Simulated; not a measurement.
**Two structures of Pd: comparison of enthalpies under pressure in Python**

At what pressure does Pd change structure? Wanted for two structures of Pd: a comparison of enthalpies under pressure.

All numbers are computed with an electronic-structure code through its Python package. Level of theory: DFT PBEsol, plane waves, PAW.

### Step 1. The system

Pd P6_3/mmc: It takes space group P6_3/mmc (No. 194, hexagonal). Conventional cell: a = 2.750 Å, b = 2.750 Å, c = 4.491 Å, α = 90.00°, β = 90.00°, γ = 120.00°. Around Pd (site symmetry -6m2) lie 12 Pd at 2.75 Å.

Pd Im-3m: The structure is cubic, space group Im-3m (No. 229). The conventional cell has a = 3.090 Å, b = 3.090 Å, c = 3.090 Å, α = 90.00°, β = 90.00°, γ = 90.00°. Around Pd (site symmetry m-3m) lie 8 Pd at 2.68 Å.

The script holds or builds the structure itself.

### Step 2. The script

transition_pd.py

```python
# -*- coding: utf-8 -*-
"""Enthalpies of two structures of Pd under pressure."""

import dft
import numpy as np

XC = "pbesol"
K_SPACING = 0.27
FILLING = "fermi_dirac"
WIDTH_EV = 0.05


def hcp(a_site, a):
    return (
        dft.Lattice.from_parameters(a, a, 1.633 * a, alpha=90, beta=90, gamma=120)
        .space_group(194)
        .atom(a_site, (1 / 3, 2 / 3, 0.25))
    )


def bcc(first, a):
    return dft.Crystal.bcc(first, a=a)


def compute(name, crystal, pressure=0.0):
    calc = (
        crystal.calculation()
        .functional(XC)
        .basis(17 * dft.Ha)
        .kpoints(spacing=K_SPACING)
        .occupations(FILLING, width=WIDTH_EV)
    )
    calc = calc.relax(force_tolerance=0.02, max_steps=60, cell=True, pressure=pressure)
    return calc.run()


def volume_per_atom(outcome):
    return abs(np.linalg.det(outcome.lattice.cell_ang)) / len(outcome.lattice.sites)

phases = {}
phases["hcp"] = hcp("Pd", 2.75)
phases["bcc"] = bcc("Pd", 3.09)

# H = E + PV, with 1 eV per cubic angstrom equal to 160.2 GPa
pressures = [0, 15, 30, 45]
enthalpy, volume = {name: [] for name in phases}, {name: [] for name in phases}
for p in pressures:
    for name, crystal in phases.items():
        o = compute(name, crystal, pressure=p)
        volume[name].append(volume_per_atom(o))
        enthalpy[name].append(o.report["energy_sigma0_ev"] / len(o.lattice.sites) + p * volume[name][-1] / 160.21766)
gap = np.array(enthalpy["bcc"]) - np.array(enthalpy["hcp"])
rows = [(p, va, vb, 1000 * d) for p, va, vb, d in zip(pressures, volume["hcp"], volume["bcc"], gap)]
print("| P (GPa) | V hcp (A^3/atom) | V bcc (A^3/atom) | H(bcc) - H(hcp) (meV/atom) |")
print("| --- | --- | --- | --- |")
for row in rows:
    print(f"| {row[0]:d} | {row[1]:.3f} | {row[2]:.3f} | {row[3]:+.1f} |")
crossings = [p0 - g0 * (p1 - p0) / (g1 - g0) for p0, p1, g0, g1 in zip(pressures, pressures[1:], gap, gap[1:]) if g0 * g1 < 0]
print("crossing near", [round(float(p), 1) for p in crossings], "GPa") if crossings else print("no crossing in this range")
```

### Step 3. What the engine is handed

The engine receives this input (first run):

```yaml
crystal:
  lattice:
    a: 2.75
    b: 2.75
    c: 4.49075
    alpha: 90.0
    beta: 90.0
    gamma: 120.0
  space_group: 194
  atoms:
    - { symbol: Pd, position: [0.3333333333333333, 0.6666666666666666, 0.25] }
basis:
  ecutwfc: 462.593566181796
kpoints:
  mp_grid:
    kspacing: 0.27
hamiltonian:
  xc: pbesol
scf:
  occupations:
    method: fermi_dirac
    width: 0.05
relax:
  f_tol: 0.02
  max_steps: 60
  cell:
    p_target: 0.0
```

### Step 4. Launch

Command:

```sh
python transition_pd.py
```

The program printed:

```text
| P (GPa) | V hcp (A^3/atom) | V bcc (A^3/atom) | H(bcc) - H(hcp) (meV/atom) |
| --- | --- | --- | --- |
| 0 | 14.630 | 14.684 | +32.0 |
| 15 | 13.738 | 13.778 | +36.8 |
| 30 | 13.098 | 13.129 | +40.4 |
| 45 | 12.595 | 12.623 | +43.4 |
no crossing in this range
```

Wall time 46 s (1 thread of Arm Neoverse V2, shared host); peak memory 0.4 GiB.

### Step 5. Run by run

From the records of these 8 runs:

```tsv
run	system	space group at the end	pressure asked (GPa)	energy from run 1 (meV/atom)	final volume (Å³/atom)	pressure (GPa)	SCF cycles in all	CPU time (s)
1	Pd (2 atoms)	P6_3/mmc	0	0.00	14.63	0.00	32	7.5
2	Pd (1 atom)	Im-3m	0	32.00	14.68	-0.01	19	2
3	Pd (2 atoms)	P6_3/mmc	15	38.34	13.74	15.00	42	9.9
4	Pd (1 atom)	Im-3m	15	71.41	13.78	15.00	28	2.8
5	Pd (2 atoms)	P6_3/mmc	30	126.24	13.10	29.95	36	8.3
6	Pd (1 atom)	Im-3m	30	160.90	13.13	29.98	28	3.1
7	Pd (2 atoms)	P6_3/mmc	45	242.69	12.60	44.98	36	8.2
8	Pd (1 atom)	Im-3m	45	278.38	12.62	44.97	24	2.7
```

Energies are extrapolated to zero smearing width, as in the script. 

Enthalpy H = E + pV of the second structure less the first:

```tsv
pressure (GPa)	ΔH (meV/atom)
0	32.0
15	36.8
30	40.4
45	43.4
```

### Step 6. The relaxation of run 3, step by step

Relaxation path:

| step | E - E(step 1) (eV/cell) | largest force component (eV/Å) | pressure (GPa) | volume (Å³) |
| --- | --- | --- | --- | --- |
| 1 | 0.0000 | 0.0000 | -0.98 | 29.41 |
| 2 | 0.3307 | 0.0000 | 35.79 | 25.78 |
| 3 | 0.0513 | 0.0000 | 12.80 | 27.70 |
| 4 | 0.0671 | 0.0000 | 14.77 | 27.50 |
| 5 | 0.0707 | 0.0000 | 15.23 | 27.45 |
| 6 | 0.0686 | 0.0000 | 15.01 | 27.48 |
| 7 | 0.0695 | 0.0000 | 15.00 | 27.48 |

Step 1 is the start.

«Before» is this run's own start, a guessed cell, not the cell at zero pressure.

|  | before | after | change |
| --- | --- | --- | --- |
| a (Å) | 2.750 | 2.665 | -3.1 % |
| b (Å) | 2.750 | 2.665 | -3.1 % |
| c (Å) | 4.491 | 4.468 | -0.5 % |
| volume (Å³/atom) | 14.71 | 13.74 | -6.6 % |
| shortest distance (Å) | 2.750 | 2.665 | -3.1 % |
| space group (0.01 Å) | P6_3/mmc | P6_3/mmc | same |

Forces and stress were held to the start's 24 operations: a distortion of lower symmetry was not tested.

Under a set pressure the enthalpy E + pV is minimised, so E itself may rise.

### Step 7. The relaxation of run 5, step by step

The steps of the relaxation:

| step | energy from step 1 (eV/cell) | largest force component (eV/Å) | pressure (GPa) | volume (Å³) |
| --- | --- | --- | --- | --- |
| 1 | 0.0000 | 0.0000 | -0.98 | 29.41 |
| 2 | 0.3943 | 0.0000 | 39.65 | 25.52 |
| 3 | 0.2214 | 0.0000 | 28.14 | 26.33 |
| 4 | 0.2422 | 0.0000 | 29.74 | 26.21 |
| 5 | 0.2447 | 0.0000 | 29.97 | 26.20 |
| 6 | 0.2463 | 0.0000 | 29.95 | 26.20 |

Step 1 is the start.

«Before» is this run's own start, a guessed cell, not the cell at zero pressure.

|  | before | after | change |
| --- | --- | --- | --- |
| a (Å) | 2.750 | 2.624 | -4.6 % |
| b (Å) | 2.750 | 2.624 | -4.6 % |
| c (Å) | 4.491 | 4.393 | -2.2 % |
| volume (Å³/atom) | 14.71 | 13.10 | -10.9 % |
| shortest distance (Å) | 2.750 | 2.624 | -4.6 % |
| space group (0.01 Å) | P6_3/mmc | P6_3/mmc | same |

The run keeps the 24 symmetry operations of the start, so it could not have lowered the symmetry.

Under a set pressure the enthalpy E + pV is minimised, so E itself may rise.

### Step 8. Outcome

| quantity | value |
| --- | --- |
| runs compared | 8 |
| crossing of the enthalpies | none in the range |

In words: The first structure (P6_3/mmc) stays lower over the whole range, and pressure widens its lead. The dearest, run 3, took some 4.8 times as long as run 2. In run 3, over 5 moves the cell shrank by 6.6 % in volume under the 15 GPa asked, and the space group stayed P6_3/mmc. In run 5, the volume shrank by 10.9 % over 4 moves under the 30 GPa asked, and the space group stayed P6_3/mmc. At a fixed pressure a relaxation lowers the enthalpy F + PV, while F alone can rise. For the metals among these phases the mesh is modest: their energies are good to some meV an atom at best. A Fermi-Dirac width this large means warm electrons, whose thermal share enters the free energy. Only these two structures are compared, at zero temperature and with their symmetry kept; either may be hypothetical, and another phase may be lower than both. Differences under a few tens of meV an atom lie within the error of mesh and functional. The cells are prototypes set up for this calculation and needn't exist.
